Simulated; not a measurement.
# CH₃NOSn: an energy map over bond length O3–Sn4 and dihedral C2–O3–Sn4–H6, part 2 of 2

A grid of calculations on CH3NOSn, to see where the energy is lowest and how it rises around there.

RKS SPW92 (LDA)/def2-TZVP.

## (4) The run at (2.073 Å, −36°)

input.yaml

```yaml
crystal:
  periodic: [false, false, false]
  atoms:
    - { symbol: "N", position_ang: [-0.347607, -1.737216, -0.110877] }
    - { symbol: C, position_ang: [-0.75181, -0.657625, 0.212342] }
    - { symbol: O, position_ang: [-1.346495, 0.294045, 0.599579] }
    - { symbol: Sn, position_ang: [0.02729, 1.805582, 0.2456] }
    - { symbol: H, position_ang: [0.535233, -2.009956, -0.528803] }
    - { symbol: H, position_ang: [1.146399, 0.495293, 0.720028] }
    - { symbol: H, position_ang: [-0.054044, 1.081341, -1.387127] }
basis:
  gaussian: { orbitals: def2-TZVP }
hamiltonian:
  xc: lda
output:
  forces: true
```

On the command line:

```
$ dft run input.yaml --threads 1 --pin off --max-ram 2560MiB --backend cpu --events-out ev --progress --plain --runs-dir out
```

Standard output, cut to the lines that bear on the results:

```text
Warning: RAYON_NUM_THREADS=1 ignored (pool sized by the plan → 1); use --threads N
[...]
Functional definition: SPW92
[...]
1006 factors; their error is unknown
[...]
mean field -10409.28582478 eV, -382.5341983934 hartree, gradient 6.6e-5 eV, S^2 0.000000; 0 other end points of the search recorded, 0 dependent functions left out
[...]
reference -10409.28586394 eV, -382.5341998325 hartree; 23, 23 occupied and 138, 138 virtual orbitals, 1006 factors
Total energy: -10409.28586394 eV, -382.5341998325 hartree
Atom 0 at    -0.347607    -1.737216    -0.110877 Å, force    -0.443455    -0.071460     0.080853 eV/Å
Atom 1 at    -0.751810    -0.657625     0.212342 Å, force     0.977248    -0.970652    -0.467963 eV/Å
Atom 2 at    -1.346495     0.294045     0.599579 Å, force    -2.349634    -1.113404     0.938646 eV/Å
Atom 3 at     0.027290     1.805582     0.245600 Å, force     1.493336     1.927839    -0.498142 eV/Å
Atom 4 at     0.535233    -2.009956    -0.528803 Å, force     0.007151     0.044198     0.016307 eV/Å
Atom 5 at     1.146399     0.495293     0.720028 Å, force     0.154417     0.040956     0.033390 eV/Å
Atom 6 at    -0.054044     1.081341    -1.387127 Å, force     0.160937     0.142522    -0.103091 eV/Å
Dipole moment:     0.118130    -0.346664    -0.057216 e Å
```

Run time: 4.7 s. Hardware: 1 thread of Arm Neoverse N1, shared host; peak memory 0.16 GiB.

On the map this point reads 35.4 kJ/mol.

## (5) Point (2.463 Å, −36°)

input.yaml

```yaml
crystal:
  periodic: [false, false, false]
  atoms:
    - { symbol: "N", position_ang: [-0.347607, -1.737216, -0.110877] }
    - { symbol: C, position_ang: [-0.75181, -0.657625, 0.212342] }
    - { symbol: O, position_ang: [-1.346495, 0.294045, 0.599579] }
    - { symbol: Sn, position_ang: [0.285744, 2.089952, 0.179005] }
    - { symbol: H, position_ang: [0.535233, -2.009956, -0.528803] }
    - { symbol: H, position_ang: [1.404854, 0.779663, 0.653433] }
    - { symbol: H, position_ang: [0.20441, 1.365712, -1.453723] }
basis:
  gaussian: { orbitals: def2-TZVP }
hamiltonian:
  xc: lda
output:
  forces: true
```

On the command line:

```
$ dft run input.yaml --threads 1 --pin off --max-ram 2560MiB --backend cpu --events-out ev --progress --plain --runs-dir out
```

Standard output, cut to the lines that bear on the results:

```text
Warning: RAYON_NUM_THREADS=1 ignored (pool sized by the plan → 1); use --threads N
[...]
[... 1 set-up line as earlier in the session ...]
[...]
1006 factors; their error is unknown
[...]
mean field -10409.64601677 eV, -382.5474352050 hartree, gradient 6.0e-5 eV, S^2 0.000000; 0 other end points of the search recorded, 0 dependent functions left out
[...]
reference -10409.64605683 eV, -382.5474366768 hartree; 23, 23 occupied and 138, 138 virtual orbitals, 1006 factors
Total energy: -10409.64605683 eV, -382.5474366768 hartree
Atom 0 at    -0.347607    -1.737216    -0.110877 Å, force     0.033193    -0.018971    -0.043646 eV/Å
Atom 1 at    -0.751810    -0.657625     0.212342 Å, force    -0.105880     0.109384     0.076353 eV/Å
Atom 2 at    -1.346495     0.294045     0.599579 Å, force     0.199928     0.011022    -0.037552 eV/Å
Atom 3 at     0.285744     2.089952     0.179005 Å, force    -0.120249    -0.075649    -0.048371 eV/Å
Atom 4 at     0.535233    -2.009956    -0.528803 Å, force    -0.001485    -0.002663     0.004097 eV/Å
Atom 5 at     1.404854     0.779663     0.653433 Å, force    -0.022537    -0.044683     0.022275 eV/Å
Atom 6 at     0.204410     1.365712    -1.453723 Å, force     0.017031     0.021558     0.026843 eV/Å
Dipole moment:     0.196368    -0.280662    -0.093969 e Å
```

Run time: 4.5 s. Hardware: 1 thread of Arm Neoverse N1, shared host; peak memory 0.16 GiB.

On the map this point reads 0.7 kJ/mol.

## (6) Point (2.463 Å, 144°)

Changes to input.yaml since step 5:

```diff
@@ -8,4 +8,4 @@
     - { symbol: H, position_ang: [0.535233, -2.009956, -0.528803] }
-    - { symbol: H, position_ang: [1.404854, 0.779663, 0.653433] }
-    - { symbol: H, position_ang: [0.20441, 1.365712, -1.453723] }
+    - { symbol: H, position_ang: [-1.224064, 2.970366, -0.194753] }
+    - { symbol: H, position_ang: [-0.034764, 2.372057, 1.915274] }
 basis:
```

On the command line:

```
$ dft run input.yaml --threads 1 --pin off --max-ram 2560MiB --backend cpu --events-out ev --progress --plain --runs-dir out
```

Standard output, cut to the lines that bear on the results:

```text
Warning: RAYON_NUM_THREADS=1 ignored (pool sized by the plan → 1); use --threads N
[...]
[... 1 set-up line as earlier in the session ...]
[...]
1006 factors; their error is unknown
[...]
mean field -10409.42599038 eV, -382.5393493841 hartree, gradient 2.5e-5 eV, S^2 0.000000; 0 other end points of the search recorded, 0 dependent functions left out
[...]
reference -10409.42603361 eV, -382.5393509727 hartree; 23, 23 occupied and 138, 138 virtual orbitals, 1006 factors
Total energy: -10409.42603361 eV, -382.5393509727 hartree
Atom 0 at    -0.347607    -1.737216    -0.110877 Å, force     0.247332     0.013210    -0.107508 eV/Å
Atom 1 at    -0.751810    -0.657625     0.212342 Å, force    -0.567192     0.201979     0.263573 eV/Å
Atom 2 at    -1.346495     0.294045     0.599579 Å, force     0.351827    -0.306646    -0.203528 eV/Å
Atom 3 at     0.285744     2.089952     0.179005 Å, force    -0.473383     0.155393     0.296056 eV/Å
Atom 4 at     0.535233    -2.009956    -0.528803 Å, force    -0.002036    -0.081526    -0.009408 eV/Å
Atom 5 at    -1.224064     2.970366    -0.194753 Å, force     0.259459    -0.010130    -0.067394 eV/Å
Atom 6 at    -0.034764     2.372057     1.915274 Å, force     0.183993     0.027720    -0.171791 eV/Å
Dipole moment:     0.360481    -0.556531    -0.265201 e Å
```

Wall time 4.5 s (1 thread of Arm Neoverse N1, shared host); peak memory 0.16 GiB.

Energy on the map's scale: 21.9 kJ/mol.

## (7) The map

110 points were computed. Energies in kJ/mol, from the relaxed molecule at the same level:

| dihedral C2–O3–Sn4–H6 (°) ↓, bond length O3–Sn4 (Å) → | 2.073 | 2.203 | 2.333 | 2.463 | 2.593 | 2.724 | 2.854 | 2.984 | 3.114 | 3.244 | 3.374 |
| --- | --- | --- | --- | --- | --- | --- | --- | --- | --- | --- | --- |
| 144 | 67.4 | 39.0 | 26.0 | 21.9 | 22.6 | 25.9 | 30.3 | 35.0 | 39.4 | 43.4 | 46.9 |
| 108 | 69.2 | 40.3 | 26.9 | 22.5 | 23.0 | 26.2 | 30.5 | 35.1 | 39.5 | 43.4 | 46.9 |
| 72 | 72.1 | 41.5 | 27.1 | 22.1 | 22.4 | 25.4 | 29.6 | 34.2 | 38.6 | 42.6 | 46.1 |
| 36 | 58.0 | 29.7 | 17.3 | 13.9 | 15.4 | 19.5 | 24.6 | 29.9 | 34.9 | 39.4 | 43.3 |
| 0 | 44.9 | 18.1 | 7.2 | 5.1 | 7.8 | 12.9 | 18.9 | 25.0 | 30.6 | 35.7 | 40.1 |
| −36 | 35.4 | 10.8 | 1.5 | 0.7 | 4.3 | 10.2 | 16.7 | 23.1 | 29.1 | 34.3 | 38.9 |
| −72 | 39.0 | 13.4 | 3.4 | 2.1 | 5.4 | 11.0 | 17.3 | 23.6 | 29.5 | 34.7 | 39.2 |
| −108 | 50.2 | 23.0 | 11.4 | 8.8 | 11.0 | 15.7 | 21.3 | 27.0 | 32.4 | 37.2 | 41.4 |
| −144 | 66.9 | 37.0 | 23.3 | 18.8 | 19.5 | 23.0 | 27.5 | 32.4 | 37.0 | 41.2 | 44.9 |
| −180 | 71.8 | 41.9 | 27.8 | 22.9 | 23.2 | 26.2 | 30.4 | 34.9 | 39.3 | 43.2 | 46.7 |

On the same grid, largest force on an atom (eV/Å):

```csv
"dihedral C2–O3–Sn4–H6 (°) ↓, bond length O3–Sn4 (Å) →",2.073,2.203,2.333,2.463,2.593,2.724,2.854,2.984,3.114,3.244,3.374
144,2.79,1.28,0.64,0.66,0.95,1.22,1.45,1.65,1.82,1.97,2.09
108,2.76,1.27,0.63,0.71,0.99,1.24,1.47,1.66,1.83,1.97,2.09
72,2.89,1.40,0.73,0.85,1.06,1.28,1.49,1.67,1.83,1.96,2.08
36,2.96,1.46,0.66,0.61,0.86,1.12,1.36,1.56,1.73,1.88,2.01
0,2.75,1.30,0.55,0.35,0.65,0.90,1.18,1.41,1.61,1.78,1.92
−36,2.76,1.26,0.36,0.20,0.55,0.88,1.16,1.39,1.59,1.76,1.90
−72,2.68,1.19,0.41,0.26,0.58,0.87,1.15,1.39,1.59,1.76,1.90
−108,2.87,1.39,0.62,0.43,0.70,0.99,1.25,1.47,1.66,1.82,1.96
−144,2.98,1.46,0.69,0.80,1.01,1.23,1.44,1.63,1.79,1.93,2.05
−180,2.75,1.33,0.62,0.80,1.04,1.27,1.49,1.67,1.83,1.97,2.09
```

The dipole moment (D) at each point:

```tsv
dihedral C2–O3–Sn4–H6 (°) ↓, bond length O3–Sn4 (Å) →	2.073	2.203	2.333	2.463	2.593	2.724	2.854	2.984	3.114	3.244	3.374
144	3.80	3.67	3.54	3.43	3.34	3.26	3.21	3.17	3.14	3.13	3.12
108	3.80	3.66	3.52	3.40	3.29	3.22	3.16	3.12	3.09	3.08	3.07
72	3.73	3.52	3.34	3.19	3.07	2.98	2.92	2.87	2.85	2.83	2.82
36	3.07	2.91	2.78	2.66	2.58	2.51	2.46	2.44	2.42	2.41	2.41
0	2.28	2.20	2.12	2.06	2.01	1.98	1.96	1.95	1.95	1.95	1.96
−36	1.78	1.75	1.73	1.71	1.69	1.69	1.68	1.69	1.70	1.71	1.72
−72	1.98	1.92	1.87	1.83	1.81	1.79	1.78	1.78	1.78	1.79	1.81
−108	2.64	2.53	2.43	2.35	2.28	2.23	2.20	2.19	2.18	2.18	2.18
−144	3.49	3.28	3.11	2.97	2.86	2.78	2.72	2.68	2.66	2.64	2.64
−180	3.81	3.63	3.46	3.32	3.21	3.13	3.07	3.02	3.00	2.98	2.97
```


## (8) Outcome

This closing draws on all 2 parts.

| quantity | value |
| --- | --- |
| lowest point | (2.463 Å, −36°), 0.7 kJ/mol |
| highest computed point | (2.073 Å, 72°), 71.4 kJ/mol above the lowest |
| largest force on an atom (eV/Å) | 0.20 at (2.463 Å, −36°) to 2.98 at (2.073 Å, −144°); 0.20 at the lowest point |
| dipole moment (D) | 1.68 at (2.854 Å, −36°) to 3.81 at (2.073 Å, −180°); 1.71 at the lowest point |
| time for the whole task | 18 min on 1 thread, shared host |

In words: The lowest computed point is at (2.463 Å, −36°), 0.7 kJ/mol from the relaxed molecule at the same level. The grid is coarse, so the lowest point of the scanned range may lie between grid points; coordinates that were held can hide deeper minima. The highest computed point, (2.073 Å, 72°), lies 71.4 kJ/mol above the lowest. On the interpolated surface the easiest way out of the lowest well to its copy in the next cell or period passes a barrier of about 23 kJ/mol. Round the minimum the two coordinates are nearly uncoupled.
